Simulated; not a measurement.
# AlIn3Sb4: the cost of one run

Program: an electronic-structure code. Level of theory: DFT PBE, scalar-relativistic, plane waves, PAW. These are calculated values, not measurements.

**1. The structure to begin with**

The structure is tetragonal, space group I-42m (No. 121). The conventional cell has a = 5.968 Å, b = 5.968 Å, c = 11.935 Å, α = 90.00°, β = 90.00°, γ = 90.00°. Al (site symmetry -42m) has 4 Sb at 2.58 Å as nearest neighbours. In (site symmetry -4) has 4 Sb at 2.58 Å as nearest neighbours. Around In (site symmetry -42m) lie 4 Sb at 2.58 Å. Sb (site symmetry m) has 1 Al at 2.58 Å and 3 In at 2.58 Å as nearest neighbours.

As a file:

```
CELL_PARAMETERS angstrom
-2.98382 2.98382 5.96765
2.98382 -2.98382 5.96765
2.98382 2.98382 -5.96765
ATOMIC_POSITIONS crystal
Al 0.50000 0.50000 0.00000
In 0.25000 0.75000 0.50000
In 0.00000 0.00000 0.00000
In 0.75000 0.25000 0.50000
Sb 0.12500 0.12500 0.50000
Sb 0.87500 0.37500 0.00000
Sb 0.62500 0.62500 0.50000
Sb 0.37500 0.87500 0.00000
```

The start is an ordering of an alloy on its end members' structure types: elements ordered on the sites of the AlSb type, Al/In on Al (I-42m, No. 121).

**2. A first look at the guess**

input.yaml reads:

```yaml
crystal:
  lattice:
    - [-2.98382445, 2.98382445, 5.96764889]
    - [2.98382445, -2.98382445, 5.96764889]
    - [2.98382445, 2.98382445, -5.96764889]
  atoms:
    - { symbol: Al, position: [0.5, 0.5, 0.0] }
    - { symbol: In, position: [0.25, 0.75, 0.5] }
    - { symbol: In, position: [0.0, 0.0, 0.0] }
    - { symbol: In, position: [0.75, 0.25, 0.5] }
    - { symbol: Sb, position: [0.125, 0.125, 0.5] }
    - { symbol: Sb, position: [0.875, 0.375, 0.0] }
    - { symbol: Sb, position: [0.625, 0.625, 0.5] }
    - { symbol: Sb, position: [0.375, 0.875, 0.0] }
basis:
  ecutwfc: 420
kpoints:
  mp_grid: { grid: [4, 4, 4] }
hamiltonian:
  xc: pbe
scf:
  occupations: { method: gaussian, width: 0.1 }
  lower_state_search: "off"
output:
  forces: true
  stress: true
  eigenvalues: true
```

Command:

```console
$ dft run input.yaml --threads 1 --pin off --max-ram 2560MiB --backend cpu --events-out ev --progress --plain --runs-dir out
```

**Question.** How long does this run take on 1 thread of Intel Xeon 6975P-C (Granite Rapids), shared host, and how much memory does it need?

About 7.7 s, with a peak of 0.52 GiB.
